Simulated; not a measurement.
# Te: one candidate of a structure search

Aim: relax a trial structure of Te and see where it ends.

Computed with an electronic-structure code (DFT PBE, scalar-relativistic, plane waves, PAW, unless a step's input says otherwise).

**1. The system as given**

It takes space group P6/mmm (No. 191, hexagonal). The conventional cell has a = 6.738 Å, b = 6.738 Å, c = 14.000 Å, α = 90.00°, β = 90.00°, γ = 120.00°. Around Te (site symmetry mmm) lie 4 Te at 3.37 Å.

Coordinates:

```
CELL_PARAMETERS angstrom
6.73787 0.00000 0.00000
-3.36894 5.83517 0.00000
0.00000 0.00000 14.00000
ATOMIC_POSITIONS crystal
Te 0.50000 0.00000 0.50000
Te 0.00000 0.50000 0.50000
Te 0.50000 0.50000 0.50000
```

Recipe of the guess: random sheet by layer group and Wyckoff sites. The dimensions are guesses.

It is a sheet, periodic along a and b, with vacuum along c; volumes and pressures of the box carry no meaning, and space groups named for it are those of the box.

**2. Probe: one point on a coarse mesh**

The input, input.yaml:

```yaml
crystal:
  lattice:
    - [6.737872, 0.0, 0.0]
    - [-3.368936, 5.835168, 0.0]
    - [0.0, 0.0, 14.0]
  atoms:
    - { symbol: Te, position: [0.5, 0.0, 0.5] }
    - { symbol: Te, position: [0.0, 0.5, 0.5] }
    - { symbol: Te, position: [0.5, 0.5, 0.5] }
  periodic: [true, true, false]
basis:
  ecutwfc: 420
kpoints:
  mp_grid: { grid: [3, 3, 1] }
hamiltonian:
  xc: pbe
scf:
  occupations: { method: gaussian, width: 0.1 }
  lower_state_search: "off"
output:
  forces: true
  stress: true
  eigenvalues: true
```

Launch:

```bash
$ dft run input.yaml --threads 1 --pin off --max-ram 2048MiB --backend cpu --events-out ev --progress --plain --runs-dir out
```

Log, cut to the lines that bear on the results:

```text
[...]
SCF converged after 8 iterations
Free energy (F): -20937.390191 eV
[...]
E sigma→0 (E₀):  -20937.353125 eV
Entropy (-TS):   -0.074132 eV (-24.711 meV/atom)
Fermi energy:    -5.677992 eV
[...]
--- Forces (eV/Å), atoms counted from 1 ---
  atom   1  Te     0.00000000     0.00000000     0.00000000
  atom   2  Te     0.00000000     0.00000000     0.00000000
  atom   3  Te     0.00000000     0.00000000     0.00000000
[...]
--- 2D stress c σ (N/m, compression-positive) ---
       -3.019778       0.000000       0.000000
        0.000000      -3.019778       0.000000
        0.000000       0.000000       0.000000
  P = ½ c Tr σ = -3.0198 N/m
--- Band table (eV) ---
[...]
```

It took 8 s on 1 thread of AMD EPYC 7R43 (Zen 3), shared host; peak memory 0.83 GiB.

From the probe: largest force 0.00 eV/Å, gap on this mesh none (metal). A guess like this is first relaxed loosely on the coarse mesh.

**3. Rough relaxation on the coarse mesh**

input.yaml, as its differences from that of step 2:

```diff
@@ -23 +23,6 @@
   eigenvalues: true
+relax:
+  adjacent_minimum: "off"
+  f_tol: 0.04
+  max_steps: 70
+  cell: { stress_2d_tol: 0.16 }
```

Launch:

```bash
$ dft run input.yaml --threads 1 --pin off --max-ram 2048MiB --backend cpu --events-out ev --progress --plain --runs-dir out
```

Log:

```text
Warning: crystal.periodic: the lattice vector that does not repeat stood 0.000° off the slab's normal, 14.000 Å along it as the deck builds it. The run solves the slab on a vector along the normal, 23.800 Å long, with every atom where it was (on the deck's vector they left 14.00 Å outside them, and the widest stretch free of ions among them is 0.00 Å). A fractional position that the run reports is one of the run's cell, which starts as this one, and not of the deck's: it goes into a deck with that cell's vectors. The slab on that cell runs as it stands in a deck that lists each atom with its symbol and moment, types crystal.periodic and leaves out crystal.checkpoint, crystal.saddle_side, crystal.structure_sha256, crystal.space_group, crystal.setting, crystal.reduce_to_primitive, crystal.supercell, crystal.defects and each atom's wyckoff. Where those keys changed the vectors of the plane, lay the indices of each lattice_plane and lattice_line anew on these rows. Along the normal they count this vector already. An outside_sphere can name other atoms there (type this run's as sites). In the order of the run's atom list the slab is: crystal.lattice: [[6.737872, 0.0, 0.0], [-3.368936, 5.835168, 0.0], [0.0, -0.0, 23.8]]; position: [0.5, 0.0, 0.29411764705882354]; position: [-2.7755575615628914e-17, 0.49999999999999994, 0.29411764705882354]; position: [0.5, 0.49999999999999994, 0.29411764705882354];
Warning: RAYON_NUM_THREADS=1 ignored (pool sized by the plan → 1); use --threads N
crystal.periodic: the lattice vector that does not repeat stood 0.000° off the slab's normal, 14.000 Å along it as the deck builds it. The run solves the slab on a vector along the normal, 23.800 Å long, with every atom where it was (on the deck's vector they left 14.00 Å outside them, and the widest stretch free of ions among them is 0.00 Å). A fractional position that the run reports is one of the run's cell, which starts as this one, and not of the deck's: it goes into a deck with that cell's vectors. The slab on that cell runs as it stands in a deck that lists each atom with its symbol and moment, types crystal.periodic and leaves out crystal.checkpoint, crystal.saddle_side, crystal.structure_sha256, crystal.space_group, crystal.setting, crystal.reduce_to_primitive, crystal.supercell, crystal.defects and each atom's wyckoff. Where those keys changed the vectors of the plane, lay the indices of each lattice_plane and lattice_line anew on these rows. Along the normal they count this vector already. An outside_sphere can name other atoms there (type this run's as sites). In the order of the run's atom list the slab is: crystal.lattice: [[6.737872, 0.0, 0.0], [-3.368936, 5.835168, 0.0], [0.0, -0.0, 23.8]]; position: [0.5, 0.0, 0.29411764705882354]; position: [-2.7755575615628914e-17, 0.49999999999999994, 0.29411764705882354]; position: [0.5, 0.49999999999999994, 0.29411764705882354];
Engine: dft, x86_64-unknown-linux-gnu
Pseudopotentials: kind: paw
Pseudopotential: Te, paw, valence charge 16, recommended cutoff 420 eV (normal), Te.paw
Functional definition: PBE
  parameter kappa = 0.804
  parameter beta = 0.06672455060314922
  exchange = pbe_x(kappa = kappa, mu = beta*pi^2/3)
  correlation = pbe_c(beta = beta)
Crystal: 3 atoms, lattice volume = 935.735 Å³
Basis set: ecut = 420 eV, 18343 PW (Γ), exchange–correlation on 96×96×320 points (8 copies of the dense FFT grid, shifted against one another)
Bands: 29, of which v1, the nominal top of the filled ones, is band 24 counted from 1 (23 counted from 0)
Symmetry: 24 space group operations
Space group: P6/mmm (ITA 191), of the structure as read, at distance tolerance 9.8e-5 Å
k-points: 3 of 9
Non-local potential: Te, projectors of the file, l = 0: 2, l = 1: 2, l = 2: 2, l = 3: 2
PAW form: soft (Blöchl's): semilocal exchange-correlation on the pseudo side does not see the compensation charge
PAW one-centre angular grid: Te, 590 points (default); XC on 64 Gauss nodes
Initial density: superposition of atomic densities (neutral atoms: chi_scale 0, normalization atom), corrected by the library's trained network
Initial wavefunctions: pseudopotential atomic-orbital guess
Functional: x = pbe(κ = 0.804, μ = 0.2195149727645171), c = pbe(β = 0.06672455060314922)
SCF iter   1: F=—  HF=-20937.515479 eV  |F-HF|=—  |Δ(HF+E_count)|=         —  Δρ=5.49e-3  dr2=4.41e-1  ethr=1.77e-3  ⟨swp⟩=15.3  Hψ=541  notcnv=0
preconditioner: auto → LDOS  [insulator: Δε(μ)=0.217 eV  Ē_g=7.185 eV  σ=0.100 eV  W_gap=0.87  n_scr=66 (ndim 8)  ℏωp=5.2 eV  f_vac=0.804  D(μ)=3.48/eV (n_scr^D=6)  ε∞_Penn≈1.5  β→1.0]
SCF iter   2: F=—  HF=-20937.446293 eV  |F-HF|=—  |Δ(HF+E_count)|=   6.92e-2  Δρ=6.30e-3  dr2=4.50e-1  ethr=9.19e-4  ⟨swp⟩=4.0  Hψ=172  notcnv=0  defer=1
SCF iter   3: F=—  HF=-20937.391811 eV  |F-HF|=—  |Δ(HF+E_count)|=   5.45e-2  Δρ=8.92e-4  dr2=1.53e-2  ethr=9.19e-4  ⟨swp⟩=2.0  Hψ=119  notcnv=0  defer=1
SCF iter   4: F=—  HF=-20937.389978 eV  |F-HF|=—  |Δ(HF+E_count)|=   1.83e-3  Δρ=2.86e-4  dr2=6.11e-4  ethr=3.18e-5  ⟨swp⟩=3.0  Hψ=140  notcnv=0  defer=1
SCF iter   5: F=—  HF=-20937.390258 eV  |F-HF|=—  |Δ(HF+E_count)|=   2.80e-4  Δρ=9.04e-5  dr2=9.20e-5  ethr=1.27e-6  ⟨swp⟩=2.7  Hψ=131  notcnv=0  defer=1
SCF iter   6: F=—  HF=-20937.390191 eV  |F-HF|=—  |Δ(HF+E_count)|=   6.70e-5  Δρ=9.02e-6  dr2=1.56e-6  ethr=1.92e-7  ⟨swp⟩=2.3  Hψ=135  notcnv=0  defer=1
SCF iter   7: F=—  HF=-20937.390191 eV  |F-HF|=—  |Δ(HF+E_count)|=   2.61e-7  Δρ=4.36e-6  dr2=2.40e-7  ethr=3.25e-9  ⟨swp⟩=3.7  Hψ=192  notcnv=0  defer=1
SCF iter   8: F=-20937.390191 eV  HF=-20937.390191 eV  |F-HF|=3.16e-8  |Δ(HF+E_count)|=   7.17e-8  Δρ=2.15e-6  dr2=7.82e-8  ethr=2.08e-10  ⟨swp⟩=15.7  Hψ=468  notcnv=0
SCF 1 converged in 8 iterations: F = -20937.390191 eV  dr2 = 7.82e-8
relax step   1: F+E_penalty+E_count = -20937.39019120 eV  Δ(F+E_penalty+E_count) = +0.000e0 eV  max|allowed force component| = 2.594e-29 eV/Å  Δτ_max = 0.0000 Å  P = -3.020 N/m  Ω = 935.735 Å³  fix = [c, alpha, beta]  reactions: c -0.000 N/m  (8 SCF iters, dr2 threshold 1.00e-7 eV, accepted)
Crystal: 3 atoms, lattice volume = 850.014 Å³
Basis set: ecut = 420 eV, 16663 PW (Γ), exchange–correlation on 96×96×320 points (8 copies of the dense FFT grid, shifted against one another)
Initial density: handed on by an earlier stage of this run
Initial wavefunctions: those handed on with the density
iter 1 solved again at ethr=1.74e-4 eV; its pass at ethr=3.10e-3 eV (dr2=8.36e-2 eV) is discarded
SCF iter   1: F=—  HF=-20938.051394 eV  |F-HF|=—  |Δ(HF+E_count)|=         —  Δρ=2.43e-3  dr2=7.86e-2  ethr=1.74e-4  ⟨swp⟩=2.3  Hψ=547  notcnv=0
preconditioner: auto → LDOS  [insulator: Δε(μ)=0.195 eV  Ē_g=7.600 eV  σ=0.100 eV  W_gap=0.83  n_scr=66 (ndim 8)  ℏωp=5.4 eV  f_vac=0.801  D(μ)=3.98/eV (n_scr^D=6)  ε∞_Penn≈1.5  β→1.0]
SCF iter   2: F=—  HF=-20938.033048 eV  |F-HF|=—  |Δ(HF+E_count)|=   1.83e-2  Δρ=2.03e-3  dr2=3.73e-2  ethr=1.64e-4  ⟨swp⟩=2.7  Hψ=132  notcnv=0
SCF iter   3: F=—  HF=-20938.029308 eV  |F-HF|=—  |Δ(HF+E_count)|=   3.74e-3  Δρ=3.91e-4  dr2=2.76e-3  ethr=7.78e-5  ⟨swp⟩=2.7  Hψ=134  notcnv=0
SCF iter   4: F=—  HF=-20938.028944 eV  |F-HF|=—  |Δ(HF+E_count)|=   3.65e-4  Δρ=1.82e-4  dr2=3.79e-4  ethr=5.74e-6  ⟨swp⟩=3.0  Hψ=156  notcnv=0
SCF iter   5: F=—  HF=-20938.028890 eV  |F-HF|=—  |Δ(HF+E_count)|=   5.40e-5  Δρ=1.07e-4  dr2=1.46e-4  ethr=7.90e-7  ⟨swp⟩=2.3  Hψ=111  notcnv=0
SCF iter   6: F=—  HF=-20938.028794 eV  |F-HF|=—  |Δ(HF+E_count)|=   9.56e-5  Δρ=2.57e-5  dr2=1.06e-5  ethr=3.05e-7  ⟨swp⟩=2.0  Hψ=103  notcnv=0
SCF iter   7: F=-20938.028792 eV  HF=-20938.028792 eV  |F-HF|=3.23e-8  |Δ(HF+E_count)|=   2.16e-6  Δρ=3.03e-6  dr2=2.04e-7  ethr=6.25e-10  ⟨swp⟩=9.7  Hψ=561  notcnv=0
SCF 2 converged in 7 iterations: F = -20938.028792 eV  dr2 = 2.04e-7
relax step   2: F+E_penalty+E_count = -20938.02879187 eV  Δ(F+E_penalty+E_count) = -6.386e-1 eV  max|allowed force component| = 5.610e-30 eV/Å  Δτ_max = 0.0000 Å  P = -2.567 N/m  Ω = 850.014 Å³  energy of the carried Pulay correction = +1.440e-3 eV  fix = [c, alpha, beta]  reactions: c -0.000 N/m  (7 SCF iters, dr2 threshold 3.00e-7 eV, accepted)
Crystal: 3 atoms, lattice volume = 765.283 Å³
Basis set: ecut = 420 eV, 14893 PW (Γ), exchange–correlation on 96×96×320 points (8 copies of the dense FFT grid, shifted against one another)
iter 1 solved again at ethr=5.62e-5 eV; its pass at ethr=3.10e-3 eV (dr2=2.70e-2 eV) is discarded
SCF iter   1: F=—  HF=-20938.487228 eV  |F-HF|=—  |Δ(HF+E_count)|=         —  Δρ=1.45e-3  dr2=2.59e-2  ethr=5.62e-5  ⟨swp⟩=2.7  Hψ=627  notcnv=0
preconditioner: auto → Resta (q_TF=auto, 1.720 Å⁻¹)  ε∞=1.5  [insulator: Δε(μ)=0.385 eV  Ē_g=8.031 eV  σ=0.100 eV  W_gap=0.99  n_scr=66 (ndim 8)  ℏωp=5.7 eV  f_vac=0.799  D(μ)=0.26/eV (n_scr^D=0)  ε∞_Penn≈1.5  vacuum switching on, ρ_ref=4.7e-3 e/Å³]
SCF iter   2: F=—  HF=-20938.479581 eV  |F-HF|=—  |Δ(HF+E_count)|=   7.65e-3  Δρ=6.10e-4  dr2=4.46e-3  ethr=5.40e-5  ⟨swp⟩=2.7  Hψ=110  notcnv=0
preconditioner: auto → LDOS  [insulator: Δε(μ)=0.346 eV  Ē_g=8.017 eV  σ=0.100 eV  W_gap=0.98  n_scr=66 (ndim 8)  ℏωp=5.7 eV  f_vac=0.800  D(μ)=0.58/eV (n_scr^D=2)  ε∞_Penn≈1.5  β→1.0]
SCF iter   3: F=—  HF=-20938.478637 eV  |F-HF|=—  |Δ(HF+E_count)|=   9.44e-4  Δρ=7.71e-5  dr2=3.77e-5  ethr=9.29e-6  ⟨swp⟩=2.7  Hψ=129  notcnv=0
SCF iter   4: F=—  HF=-20938.478602 eV  |F-HF|=—  |Δ(HF+E_count)|=   3.57e-5  Δρ=2.61e-5  dr2=4.35e-6  ethr=7.85e-8  ⟨swp⟩=3.3  Hψ=189  notcnv=0
SCF iter   5: F=-20938.478606 eV  HF=-20938.478605 eV  |F-HF|=4.41e-7  |Δ(HF+E_count)|=   3.93e-6  Δρ=5.01e-6  dr2=1.83e-7  ethr=6.25e-10  ⟨swp⟩=11.0  Hψ=584  notcnv=0
SCF 3 converged in 5 iterations: F = -20938.478606 eV  dr2 = 1.83e-7
relax step   3: F+E_penalty+E_count = -20938.47860587 eV  Δ(F+E_penalty+E_count) = -4.498e-1 eV  max|allowed force component| = 2.805e-29 eV/Å  Δτ_max = 0.0000 Å  P = -1.200 N/m  Ω = 765.283 Å³  energy of the carried Pulay correction = +3.006e-3 eV  fix = [c, alpha, beta]  reactions: c -0.000 N/m  (5 SCF iters, dr2 threshold 3.00e-7 eV, accepted)
Crystal: 3 atoms, lattice volume = 700.954 Å³
Basis set: ecut = 420 eV, 13687 PW (Γ), exchange–correlation on 96×96×320 points (8 copies of the dense FFT grid, shifted against one another)
iter 1 solved again at ethr=2.59e-5 eV; its pass at ethr=3.10e-3 eV (dr2=1.24e-2 eV) is discarded
SCF iter   1: F=—  HF=-20938.492104 eV  |F-HF|=—  |Δ(HF+E_count)|=         —  Δρ=8.18e-4  dr2=1.11e-2  ethr=2.59e-5  ⟨swp⟩=3.0  Hψ=615  notcnv=0
preconditioner: auto → Resta (q_TF=auto, 1.745 Å⁻¹)  ε∞=1.5  [insulator: Δε(μ)=0.525 eV  Ē_g=7.913 eV  σ=0.100 eV  W_gap=1.00  n_scr=66 (ndim 8)  ℏωp=5.7 eV  f_vac=0.799  D(μ)=0.01/eV (n_scr^D=0)  ε∞_Penn≈1.5  vacuum switching on, ρ_ref=4.5e-3 e/Å³]
SCF iter   2: F=—  HF=-20938.489108 eV  |F-HF|=—  |Δ(HF+E_count)|=   3.00e-3  Δρ=3.60e-4  dr2=1.61e-3  ethr=2.31e-5  ⟨swp⟩=2.0  Hψ=112  notcnv=0
SCF iter   3: F=—  HF=-20938.488971 eV  |F-HF|=—  |Δ(HF+E_count)|=   1.36e-4  Δρ=8.74e-5  dr2=6.64e-5  ethr=3.36e-6  ⟨swp⟩=3.3  Hψ=137  notcnv=0
SCF iter   4: F=—  HF=-20938.488934 eV  |F-HF|=—  |Δ(HF+E_count)|=   3.70e-5  Δρ=1.08e-5  dr2=5.72e-7  ethr=1.38e-7  ⟨swp⟩=3.7  Hψ=183  notcnv=0
SCF iter   5: F=-20938.488934 eV  HF=-20938.488934 eV  |F-HF|=1.31e-7  |Δ(HF+E_count)|=   2.32e-7  Δρ=4.43e-6  dr2=1.29e-7  ethr=6.25e-10  ⟨swp⟩=13.0  Hψ=527  notcnv=0
SCF 4 converged in 5 iterations: F = -20938.488934 eV  dr2 = 1.29e-7
relax step   4: F+E_penalty+E_count = -20938.48893432 eV  Δ(F+E_penalty+E_count) = -1.033e-2 eV  max|allowed force component| = 1.122e-29 eV/Å  Δτ_max = 0.0000 Å  P = +1.376 N/m  Ω = 700.954 Å³  energy of the carried Pulay correction = +4.304e-3 eV  fix = [c, alpha, beta]  reactions: c +0.000 N/m  (5 SCF iters, dr2 threshold 3.00e-7 eV, accepted)
Crystal: 3 atoms, lattice volume = 727.653 Å³
Basis set: ecut = 420 eV, 14215 PW (Γ), exchange–correlation on 96×96×320 points (8 copies of the dense FFT grid, shifted against one another)
iter 1 solved again at ethr=5.88e-6 eV; its pass at ethr=3.10e-3 eV (dr2=2.82e-3 eV) is discarded
SCF iter   1: F=—  HF=-20938.538801 eV  |F-HF|=—  |Δ(HF+E_count)|=         —  Δρ=3.70e-4  dr2=2.47e-3  ethr=5.88e-6  ⟨swp⟩=3.3  Hψ=601  notcnv=0
preconditioner: auto → Resta (q_TF=auto, 1.734 Å⁻¹)  ε∞=1.5  [insulator: Δε(μ)=0.445 eV  Ē_g=8.287 eV  σ=0.100 eV  W_gap=1.00  n_scr=66 (ndim 8)  ℏωp=5.8 eV  f_vac=0.802  D(μ)=0.06/eV (n_scr^D=0)  ε∞_Penn≈1.5  vacuum switching on, ρ_ref=5.0e-3 e/Å³]
SCF iter   2: F=—  HF=-20938.538142 eV  |F-HF|=—  |Δ(HF+E_count)|=   6.59e-4  Δρ=1.64e-4  dr2=3.55e-4  ethr=5.15e-6  ⟨swp⟩=2.0  Hψ=122  notcnv=0
SCF iter   3: F=—  HF=-20938.538101 eV  |F-HF|=—  |Δ(HF+E_count)|=   4.12e-5  Δρ=3.73e-5  dr2=1.43e-5  ethr=7.39e-7  ⟨swp⟩=2.7  Hψ=117  notcnv=0
SCF iter   4: F=—  HF=-20938.538037 eV  |F-HF|=—  |Δ(HF+E_count)|=   6.43e-5  Δρ=4.39e-6  dr2=2.42e-7  ethr=6.25e-10  ⟨swp⟩=11.3  Hψ=639  notcnv=0
SCF iter   5: F=-20938.538037 eV  HF=-20938.538037 eV  |F-HF|=9.88e-9  |Δ(HF+E_count)|=   2.79e-7  Δρ=1.06e-6  dr2=8.40e-9  ethr=5.03e-10  ⟨swp⟩=3.3  Hψ=303  notcnv=0
SCF 5 converged in 5 iterations: F = -20938.538037 eV  dr2 = 8.40e-9
relax step   5: F+E_penalty+E_count = -20938.53803684 eV  Δ(F+E_penalty+E_count) = -4.910e-2 eV  max|allowed force component| = 2.104e-29 eV/Å  Δτ_max = 0.0000 Å  P = +0.098 N/m  Ω = 727.653 Å³  energy of the carried Pulay correction = +3.753e-3 eV  fix = [c, alpha, beta]  reactions: c +0.000 N/m  (5 SCF iters, dr2 threshold 3.00e-7 eV, accepted)
Basis set: ecut = 420 eV, 14215 PW (Γ), exchange–correlation on 80×80×320 points (8 copies of the dense FFT grid, shifted against one another)
Initial wavefunctions: pseudopotential atomic-orbital guess (no wavefunctions were taken with the density)
iter 1 solved again at ethr=6.09e-7 eV; its pass at ethr=3.10e-3 eV (dr2=2.92e-4 eV) is discarded
SCF iter   1: F=—  HF=-20938.535637 eV  |F-HF|=—  |Δ(HF+E_count)|=         —  Δρ=5.18e-5  dr2=2.61e-6  ethr=6.09e-7  ⟨swp⟩=5.7  Hψ=906  notcnv=0
preconditioner: auto → Resta (q_TF=auto, 1.734 Å⁻¹)  ε∞=1.5  [insulator: Δε(μ)=0.435 eV  Ē_g=8.297 eV  σ=0.100 eV  W_gap=1.00  n_scr=66 (ndim 8)  ℏωp=5.8 eV  f_vac=0.801  D(μ)=0.08/eV (n_scr^D=0)  ε∞_Penn≈1.5  vacuum switching on, ρ_ref=5.0e-3 e/Å³]
SCF iter   2: F=—  HF=-20938.535625 eV  |F-HF|=—  |Δ(HF+E_count)|=   1.24e-5  Δρ=2.48e-5  dr2=6.31e-7  ethr=5.43e-9  ⟨swp⟩=3.0  Hψ=189  notcnv=0
SCF iter   3: F=—  HF=-20938.535626 eV  |F-HF|=—  |Δ(HF+E_count)|=   1.71e-6  Δρ=4.53e-6  dr2=2.37e-8  ethr=1.31e-9  ⟨swp⟩=4.0  Hψ=188  notcnv=0
SCF iter   4: F=—  HF=-20938.535626 eV  |F-HF|=—  |Δ(HF+E_count)|=   6.58e-8  Δρ=5.96e-7  dr2=8.92e-10  ethr=4.94e-11  ⟨swp⟩=3.3  Hψ=202  notcnv=0
SCF iter   5: F=-20938.535626 eV  HF=-20938.535626 eV  |F-HF|=3.64e-11  |Δ(HF+E_count)|=  8.29e-10  Δρ=4.33e-8  dr2=2.04e-11  ethr=1.00e-12  ⟨swp⟩=13.0  Hψ=475  notcnv=0
SCF 6 converged in 5 iterations: F = -20938.535626 eV  dr2 = 2.04e-11
relax step   6: F+E_penalty+E_count = -20938.53562631 eV  Δ(F+E_penalty+E_count) = +2.411e-3 eV  max|allowed force component| = 9.817e-30 eV/Å  Δτ_max = 0.0000 Å  P = +0.093 N/m  Ω = 727.653 Å³  fix = [c, alpha, beta]  reactions: c +0.000 N/m  stress off target by 9.35e-2 N/m on what of the cell is left free  SCF on the basis re-selected at this cell (its energy is not comparable with the rows above)  (5 SCF iters)
basis re-selected at this cell: Δ(F+E_penalty+E_count) = +2.411e-3 eV, ΔP = -0.005 N/m vs the last step (what re-selecting the basis moved, of the pressure what is left beyond the Pulay correction that the steps carried, after the strain that the cell walked since its last selection, with what the two solves' SCF thresholds leave and, on support functions, any second-order correction that the steps lacked; it is no measure of the basis error at this ecutwfc). The dense FFT grid was sized anew with the basis: this SCF ran on 40×40×160 points, the steps before it on 48×48×160, so part of this shift can come from that change (see relax.cell in the input reference). This SCF's stress stands 9.35e-2 N/m from its target on what of the cell is left free (relax.cell.stress_2d_tol is 1.60e-1 N/m) and its largest allowed force component is 9.82e-30 eV/Å (relax.f_tol is 4.00e-2 eV/Å): within both
SCF converged after 5 iterations
Free energy (F): -20938.535626 eV
Harris-Foulkes:  -20938.535626 eV  (|F-HF|=3.64e-11)
Internal energy: -20938.535241 eV  (E = F + TS)
E sigma→0 (E₀):  -20938.535434 eV
Entropy (-TS):   -0.000386 eV (-0.129 meV/atom)
Fermi energy:    -5.097038 eV
--- Per-component energies (eV) ---
  E_band       = -1470.556445
  E_kinetic    = 539.350220
  E_local      = -40246.374564  (includes V_loc(G=0)·N_el)
  E_nonlocal   = -930.835507
  E_hartree    = 20308.388387
  E_xc         = -370.801973
  E_vxc        = -309.423492  (∫ρ·V_xc dr)
  E_paw        = -13987.063276  (= ΣΔE_a)
  E_vpaw       = -1140.048787  (= ΣTr[D̂ρ^β])
  E_aug_tail   = -0.000568  (compensation charges beyond the density's cutoff)
  E_ewald      = 13748.802041
  E_smearing   = -0.000386  (= −TS)
  E_closure    = 0.000000  (closes the sum)
  Σ components = -20938.535626   (vs F -20938.535626, Δ=0.00e0)
--- Forces (eV/Å), atoms counted from 1 ---
  atom   1  Te    -0.00000000     0.00000000     0.00000000
  atom   2  Te     0.00000000     0.00000000     0.00000000
  atom   3  Te     0.00000000     0.00000000     0.00000000
  max |Σ_I F_I| component: 2.52e-29 eV/Å
--- 2D stress c σ (N/m, compression-positive) ---
        0.093498       0.000000       0.000000
        0.000000       0.093498       0.000000
        0.000000       0.000000       0.000000
  P = ½ c Tr σ = 0.0935 N/m
--- Band table (eV) ---
  k-point 0: bands = ["-42.8680", "-42.8538", "-42.8538", "-42.7672", "-42.7672", "-42.7125", "-42.4830", "-42.4433", "-42.4433", "-42.4031", "-42.4031", "-42.3899", "-42.3460", "-42.2907", "-42.2907", "-18.7352", "-14.9223", "-14.9223", "-12.1500", "-9.4648", "-9.4648", "-8.5168", "-5.3031", "-5.3031", "-2.3476", "-2.3190", "-1.1500", "-1.1500", "-1.1068"]
  k-point 1: bands = ["-42.8573", "-42.8396", "-42.8221", "-42.7894", "-42.7719", "-42.7386", "-42.4740", "-42.4496", "-42.4408", "-42.4060", "-42.4023", "-42.3932", "-42.3353", "-42.3044", "-42.2923", "-18.2666", "-16.4507", "-15.0875", "-10.6480", "-8.5513", "-8.1142", "-8.0429", "-6.3778", "-5.3947", "-4.8680", "-4.5762", "-1.3731", "-1.0455", "-0.2491"]
  k-point 2: bands = ["-42.8419", "-42.8251", "-42.8251", "-42.7757", "-42.7745", "-42.7745", "-42.4615", "-42.4615", "-42.4386", "-42.4078", "-42.3982", "-42.3982", "-42.3201", "-42.3201", "-42.2943", "-17.4956", "-17.4956", "-15.2888", "-8.8469", "-8.8469", "-8.0230", "-7.2959", "-7.2959", "-5.5465", "-4.7980", "-4.7980", "-4.1444", "0.3089", "0.3089"]
--- Relaxed structure (5 steps of the walk, 5 accepted, 1 SCFs on fresh bases) ---
  F+E_penalty+E_count = -20938.53562631 eV   max|allowed force component| = 9.817e-30 eV/Å   (the final SCF, on the basis selected at the relaxed cell)
  cell:  # Å, volume = 727.6535 Å³
    - [5.941669822234554, 3.5379166991459752e-34, 0.0]
    - [-2.970834911117277, 5.1456370069544946, 0.0]
    - [0.0, 0.0, 23.8]
  atoms:
    - { symbol: Te, position: [0.5, 4.0016633239500353e-47, 0.29411764705882354] }
    - { symbol: Te, position: [-8.326672684688674e-17, 0.49999999999999983, 0.29411764705882354] }
    - { symbol: Te, position: [0.5, 0.49999999999999983, 0.29411764705882354] }
```

Run time: 39 s. Hardware: 1 thread of AMD EPYC 7R43 (Zen 3), shared host; peak memory 0.85 GiB.

The steps of the relaxation:

| step | energy from step 1 (eV/cell) | largest force component (eV/Å) | area (Å²) |
| --- | --- | --- | --- |
| 1 | 0.0000 | 0.0000 | 39.317 |
| 2 | -0.6386 | 0.0000 | 35.715 |
| 3 | -1.0884 | 0.0000 | 32.155 |
| 4 | -1.0987 | 0.0000 | 29.452 |
| 5 | -1.1478 | 0.0000 | 30.574 |
| 6 | -1.1454 | 0.0000 | 30.574 |

Step 1 is the start. The plane-wave basis is chosen anew at step 6, where the geometry repeats and the energy can jump. The program itself set the box along c to 23.8 Å, to cut off the images.

|  | before | after |
| --- | --- | --- |
| a (Å) | 6.738 | 5.942 |
| b (Å) | 6.738 | 5.942 |
| γ (°) | 120.0 | 120.0 |
| area (Å²/atom) | 13.11 | 10.19 |
| thickness between outermost nuclei (Å) | 0.00 | 0.00 |
| shortest distance (Å) | 3.369 | 2.971 |
| layer group | p6/mmm (No. 80) | p6/mmm (No. 80) |

(Continued in part 2 of 3.)
